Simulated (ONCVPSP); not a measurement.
# Fr, ONCV: a sweep of the radius of the local potential, part 2 of 3

One potential is built and tested. Then the radius of the local potential is changed, to learn what it costs or gains.

ONCVPSP 4.0.1; first potential PBEsol, scalar-relativistic. The steps go on from the part before.

### Step 6. Now with radius of the local potential (bohr) = 1.1

Fr.dat reads:

```
# ATOM AND REFERENCE CONFIGURATION
# atsym  z   nc   nv     iexc    psfile
  Fr 87.00   13    3  -116133      upf
#
#   n    l    f
    1    0    2.00
    2    0    2.00
    2    1    6.00
    3    0    2.00
    3    1    6.00
    3    2   10.00
    4    0    2.00
    4    1    6.00
    4    2   10.00
    4    3   14.00
    5    0    2.00
    5    1    6.00
    5    2   10.00
    6    0    2.00
    6    1    6.00
    7    0    1.00
#
# PSEUDOPOTENTIAL AND OPTIMIZATION
# lmax
    3
#
#   l,   rc,      ep,       ncon, nbas, qcut
    0    2.55    0.00    4    7    3.90
    1    3.25    0.00    3    7    3.60
    2    3.20    0.44    3    8    2.50
    3    2.75    0.32    4    8    4.70
#
# LOCAL POTENTIAL
# lloc, lpopt,  rc(5),   dvloc0
    4    5    1.10    3.00
#
# VANDERBILT-KLEINMAN-BYLANDER PROJECTORs
# l, nproj, debl
    0    2    1.50
    1    2    0.40
    2    2    0.70
    3    1    3.50
#
# MODEL CORE CHARGE
# icmod, fcfact, rcfact
    4    0.75    0.00
#
# LOG DERIVATIVE ANALYSIS
# epsh1, epsh2, depsh
   -3.00    5.00    0.02
#
# OUTPUT GRID
# rlmax, drl
    6.00    0.01
#
# TEST CONFIGURATIONS
# ncnf
    4
# nvcnf
#   n    l    f
    3
    6    0    2.00
    6    1    6.00
    7    0    0.00
#
    3
    6    0    2.00
    6    1    6.00
    7    0    0.50
#
    4
    6    0    2.00
    6    1    6.00
    7    0    0.00
    7    1    1.00
#
    3
    6    0    1.00
    6    1    6.00
    7    0    1.00
#
```

The run is started by

```bash
$ oncvpsp.x < Fr.dat > Fr.out
```

What the program wrote to Fr.out (without the consistency checks and plot data):

```text
ONCVPSP  (Optimized Norm-Conservinng Vanderbilt PSeudopotential)
scalar-relativistic version 4.0.1

[... all-electron levels as in step 2 ...]

Begin loop to  construct optimized pseudo wave functions
and semi-local pseudopoentials for all angular momenta

Calculating optimized projector #   1

 for l=   0

    Fraction of norm inside rc  0.906360
    Optimizing pswf for qcut=   3.90 a_B^-1,  ecut=   7.61 Ha
    Residual kinetic energy error=  1.72D-04 Ha

    Energy error per electron        Cutoff
         Ha          eV             Ha
         0.01000     0.27211        4.68
         0.00100     0.02721        6.43
         0.00010     0.00272       10.13
         0.00001     0.00027       19.41

Calculating optimized projector #   2

 for l=   0

    Fraction of norm inside rc  0.039121
    Optimizing pswf for qcut=   3.90 a_B^-1,  ecut=   7.61 Ha
    Residual kinetic energy error=  6.73D-05 Ha

    Energy error per electron        Cutoff
         Ha          eV             Ha
         0.01000     0.27211        1.81
         0.00100     0.02721        5.50
         0.00010     0.00272        7.33
         0.00001     0.00027       13.86

WARNING wellstate: negative energy specified for n= 7 l=  1
WARNING scattering state with energy  0.25000000
WARNING will be used for the first projector

   Wellstate for l =  1  n =  7
     eigenvalue =   0.2500
     asymptotic potential =   0.7500
     half-point radius =  5.3757

Calculating optimized projector #   1

 for l=   1

    Fraction of norm inside rc  0.892068
    Optimizing pswf for qcut=   3.60 a_B^-1,  ecut=   6.50 Ha
    Residual kinetic energy error=  5.44D-07 Ha

    Energy error per electron        Cutoff
         Ha          eV             Ha
         0.01000     0.27211        2.34
         0.00100     0.02721        3.23
         0.00010     0.00272        3.88
         0.00001     0.00027        4.62

Calculating optimized projector #   2

 for l=   1

    Fraction of norm inside rc  0.197021
    Optimizing pswf for qcut=   3.60 a_B^-1,  ecut=   6.50 Ha
    Residual kinetic energy error=  1.22D-05 Ha

    Energy error per electron        Cutoff
         Ha          eV             Ha
         0.01000     0.27211        2.24
         0.00100     0.02721        3.12
         0.00010     0.00272        4.05
         0.00001     0.00027        7.45

WARNING wellstate: moderately localized bound state found for n= 6 l=  2
WARNING scattering state with energy  0.05000000
WARNING will be used for the first projector

   Wellstate for l =  2  n =  6
     eigenvalue =   0.0500
     asymptotic potential =   0.5500
     half-point radius =  6.8104

   Wellstate for l =  2  n =  7
     eigenvalue =   0.7500
     asymptotic potential =   1.2500
     half-point radius =  5.0922

Calculating optimized projector #   1

 for l=   2

    Fraction of norm inside rc  0.396415
    Optimizing pswf for qcut=   2.49 a_B^-1,  ecut=   3.11 Ha
    Residual kinetic energy error=  3.06D-04 Ha

    Energy error per electron        Cutoff
         Ha          eV             Ha
         0.01000     0.27211        1.85
         0.00100     0.02721        2.67
         0.00010     0.00272        4.25
         0.00001     0.00027       16.08

Calculating optimized projector #   2

 for l=   2

    Fraction of norm inside rc  0.323241
    Optimizing pswf for qcut=   2.49 a_B^-1,  ecut=   3.11 Ha
    Residual kinetic energy error=  1.05D-03 Ha

    Energy error per electron        Cutoff
         Ha          eV             Ha
         0.01000     0.27211        2.50
         0.00100     0.02721        3.16
         0.00010     0.00272        4.48
         0.00001     0.00027       18.11

   Wellstate for l =  3  n =  6
     eigenvalue =   0.3200
     asymptotic potential =   0.8200
     half-point radius = 10.7189

Calculating optimized projector #   1

 for l=   3

    Fraction of norm inside rc  0.374391
    Optimizing pswf for qcut=   4.70 a_B^-1,  ecut=  11.05 Ha
    Residual kinetic energy error=  6.32D-04 Ha

    Energy error per electron        Cutoff
         Ha          eV             Ha
         0.01000     0.27211        8.51
         0.00100     0.02721       10.98
         0.00010     0.00272       29.79
         0.00001     0.00027       37.72

Construct Vanderbilt / Kleinmman-Bylander projectors

B matrix Hermiticity error, ll=   0
   1   2    5.4047E-05

  Orthonormal projector coefficients  1.1161E+01  9.2156E-01

B matrix Hermiticity error, ll=   1
   1   2    5.2469E-05

  Orthonormal projector coefficients  6.8160E+00  3.2963E-01

B matrix Hermiticity error, ll=   2
   1   2    3.7754E-05

  Orthonormal projector coefficients  3.9138E+00  2.6443E-01

Model core correction analysis
  based on d2Exc/dn_idn_j

d2excae - all-electron derivatives

   -2.177828D-02   -1.694545D-02   -1.178171D-03
   -1.694541D-02   -1.897151D-02   -3.482568D-03
   -1.177177D-03   -3.477998D-03   -3.272834D-02

d2excps - pseudofunction derivatives with no core correction

   -3.359992D-02   -2.303412D-02   -1.980019D-03
   -2.303544D-02   -2.134582D-02   -3.918611D-03
   -1.979325D-03   -3.914036D-03   -3.279919D-02

rms 2nd derivative error    4.957829E-03

rmatch, rhocmatch    1.5369    1.6950

Coarse scan for minimum error
  matrix elements: rms 2nd-derivative errors (mHa)
  column index : amplitude prefactor to rhocmatch
  row index : scale prefactor to rmatch

         1.500  2.000  2.500  3.000  3.500  4.000  4.500  5.000  5.500  6.000

  1.0    3.699  3.438  3.217  3.027  2.859  2.709  2.573  2.449  2.335  2.229
  1.1    3.349  3.010  2.722  2.470  2.248  2.049  1.868  1.702  1.549  1.407
  1.2    2.962  2.540  2.179  1.865  1.586  1.337  1.112  0.907  0.722  0.555
  1.3    2.549  2.043  1.612  1.239  0.915  0.637  0.419  0.315  0.378  0.529
  1.4    2.125  1.542  1.059  0.672  0.437  0.470  0.680  0.928  1.173  1.407
  1.5    1.710  1.082  0.644  0.553  0.794  1.118  1.441  1.746  2.029  2.293
  1.6    1.335  0.768  0.702  1.036  1.445  1.839  2.203  2.538  2.845  3.128
  1.7    1.052  0.793  1.141  1.629  2.100  2.531  2.921  3.275  3.597  3.892
  1.8    0.943  1.111  1.658  2.215  2.722  3.176  3.583  3.949  4.280  4.581
  1.9    1.052  1.535  2.179  2.777  3.309  3.780  4.198  4.572  4.908  5.213

Nelder-Mead iteration
 converged in  21 steps
amplitude prefactor, scale prefactor
    9.1548    1.1613

Optimized Teter model core charge

d2excps - pseudofunction derivatives with core correction

   -2.156783D-02   -1.726426D-02   -1.176146D-03
   -1.726425D-02   -1.843777D-02   -3.546861D-03
   -1.175135D-03   -3.542262D-03   -3.274159D-02

rms 2nd derivative error    2.451551E-04

Pseudoatom total energy  -19.703541

Diagnostic tests using Vanderbilt-Kleinman-Bylander pseudopotentials
  1 or more projectors used as specified by nproj input data

   l    rcore       rmatch      e in        delta e   norm test  slope test

   0   2.5554115   2.6329993  -1.0485650   0.0000001   1.0000972   1.0000968
   0   2.5554115   2.6329993  -0.0797454   0.0000007   1.0000218   1.0000189

   1   3.2657132   3.3648674  -0.4499708   0.0000030   1.0000744   1.0000814
   1   3.2657132   3.3648674   0.2500000   0.0000172   1.0000853   1.0000853

   2   3.2076288   3.3050194   0.0500000  -0.0000203   1.0000325   1.0000325
   2   3.2076288   3.3050194   0.7500000   0.0000000   1.0002019   1.0002019

   3   2.7620694   2.8459318   0.3200000   0.0000011   1.0000026   1.0000026

 Testing for bound ghosts
   n   l    E NL Schr. Eq   E Basis Diag.   E Cutoff

       0                       -7.503907     29.08  WARNING - GHOST(-)
   1   0       -1.048565       -1.048551     29.08
   2   0       -0.079745       -0.042085     29.08

       1                       -2.141204     20.98  WARNING - GHOST(-)
   2   1       -0.449968       -0.449955     20.98

   3   2       -0.007588        0.009780     33.36

       3                       -0.015447     38.74  WARNING - GHOST(-)

 Testing for highly-localized positive-energy ghosts
       l    <radius>/rc     E Basis Diag.   E Cutoff

       2        0.284098        0.951775     33.36  WARNING - GHOST(+)

Test configuration 0

   n   l     f        eae           eps        diff
   1   0  2.0000-3725.89292583
   2   0  2.0000 -681.61315925
   2   1  6.0000 -575.97132875
   3   0  2.0000 -168.12708931
   3   1  6.0000 -138.37012183
   3   2 10.0000 -110.37925153
   4   0  2.0000  -40.66251118
   4   1  6.0000  -30.92702658
   4   2 10.0000  -20.40250219
   4   3 14.0000   -8.97504346
   5   0  2.0000   -8.15062782
   5   1  6.0000   -5.27366543
   5   2 10.0000   -2.11730889
   6   0  2.0000   -1.04856500   -1.04856492    8.38D-08
   6   1  6.0000   -0.44997080   -0.44996779    3.02D-06
   7   0  1.0000   -0.07974543   -0.07974475    6.76D-07

    Total energies and differences
      AE_ref= -2.42524199D+04  AE_tst= -2.42524199D+04  dif=  0.00D+00
      PS_ref= -1.97035410D+01  PS_tst= -1.97035410D+01  dif= -3.55D-15
      PSP excitation error=  3.55D-15

Test configuration 1

   n   l     f        eae           eps        diff
   1   0  2.0000-3726.08800031
   2   0  2.0000 -681.80819298
   2   1  6.0000 -576.16634395
   3   0  2.0000 -168.32215060
   3   1  6.0000 -138.56517940
   3   2 10.0000 -110.57431086
   4   0  2.0000  -40.85754523
   4   1  6.0000  -31.12204959
   4   2 10.0000  -20.59751623
   4   3 14.0000   -9.17005460
   5   0  2.0000   -8.34547495
   5   1  6.0000   -5.46841937
   5   2 10.0000   -2.31187002
   6   0  2.0000   -1.24264738   -1.24268670   -3.93D-05
   6   1  6.0000   -0.64120160   -0.64109300    1.09D-04

    Total energies and differences
      AE_ref= -2.42524199D+04  AE_tst= -2.42522740D+04  dif=  1.46D-01
      PS_ref= -1.97035410D+01  PS_tst= -1.95576020D+01  dif=  1.46D-01
      PSP excitation error= -6.55D-06

Test configuration 2

   n   l     f        eae           eps        diff
   1   0  2.0000-3725.98442620
   2   0  2.0000 -681.70464425
   2   1  6.0000 -576.06280693
   3   0  2.0000 -168.21858461
   3   1  6.0000 -138.46161576
   3   2 10.0000 -110.47074608
   4   0  2.0000  -40.75399664
   4   1  6.0000  -31.01850798
   4   2 10.0000  -20.49398029
   4   3 14.0000   -9.06652049
   5   0  2.0000   -8.24204451
   5   1  6.0000   -5.36504755
   5   2 10.0000   -2.20861867
   6   0  2.0000   -1.13973534   -1.13975156   -1.62D-05
   6   1  6.0000   -0.54016417   -0.54012434    3.98D-05
   7   0  0.5000   -0.14481288   -0.14481226    6.16D-07

    Total energies and differences
      AE_ref= -2.42524199D+04  AE_tst= -2.42523640D+04  dif=  5.59D-02
      PS_ref= -1.97035410D+01  PS_tst= -1.96476494D+01  dif=  5.59D-02
      PSP excitation error= -3.69D-06

Test configuration 3

   n   l     f        eae           eps        diff
   1   0  2.0000-3725.94870823
   2   0  2.0000 -681.66897305
   2   1  6.0000 -576.02711869
   3   0  2.0000 -168.18297198
   3   1  6.0000 -138.42600092
   3   2 10.0000 -110.43513146
   4   0  2.0000  -40.71840415
   4   1  6.0000  -30.98291355
   4   2 10.0000  -20.45838510
   4   3 14.0000   -9.03092764
   5   0  2.0000   -8.20644821
   5   1  6.0000   -5.32942748
   5   2 10.0000   -2.17296827
   6   0  2.0000   -1.10429466   -1.10428148    1.32D-05
   6   1  6.0000   -0.50375069   -0.50362167    1.29D-04
   7   1  1.0000   -0.04619898   -0.04619733    1.65D-06

    Total energies and differences
      AE_ref= -2.42524199D+04  AE_tst= -2.42523614D+04  dif=  5.85D-02
      PS_ref= -1.97035410D+01  PS_tst= -1.96450150D+01  dif=  5.85D-02
      PSP excitation error=  4.97D-06

Test configuration 4

   n   l     f        eae           eps        diff
   1   0  2.0000-3726.31994049
   2   0  2.0000 -682.03740871
   2   1  6.0000 -576.39549505
   3   0  2.0000 -168.55105863
   3   1  6.0000 -138.79405551
   3   2 10.0000 -110.80313122
   4   0  2.0000  -41.08568618
   4   1  6.0000  -31.34998989
   4   2 10.0000  -20.82524473
   4   3 14.0000   -9.39766153
   5   0  2.0000   -8.56932439
   5   1  6.0000   -5.69046232
   5   2 10.0000   -2.52745868
   6   0  1.0000   -1.41464438   -1.41915146   -4.51D-03
   6   1  6.0000   -0.78233360   -0.78504889   -2.72D-03
   7   0  1.0000   -0.27834725   -0.27857726   -2.30D-04

    Total energies and differences
      AE_ref= -2.42524199D+04  AE_tst= -2.42511929D+04  dif=  1.23D+00
      PS_ref= -1.97035410D+01  PS_tst= -1.84739679D+01  dif=  1.23D+00
      PSP excitation error= -2.51D-03
```

Wall time 13 s (1 thread of Intel Xeon Platinum 8375C at 2.90GHz, shared host).

The projector energies used in the p channel were -0.450, 0.250 Ha; the program set a typed value aside. The projector energies used in the d channel were 0.050, 0.750 Ha; the program set a typed value aside.

Energies count from the reference configuration 6s2 6p6 7s1; the error is all-electron less pseudo.

| valence configuration | charge | ΔE all-electron (eV) | error AE − PS (meV) |
| --- | --- | --- | --- |
| 6s2 6p6 7s0 | +1 | 3.971 | -0.2 |
| 6s2 6p6 7s0.5 | +0.5 | 1.521 | -0.1 |
| 6s2 6p6 7s0 7p1 | 0 | 1.593 | +0.1 |
| 6s1 6p6 7s1 | +1 | 33.390 | -68 |

With this change the loose cutoff stays at 6.4 Ha, the largest test error goes from -62 to -68 meV, a bound ghost appears (s, p, f) and the phase difference near zero goes from 0.03 to 3.13 rad.

(Continued in part 3 of 3.)
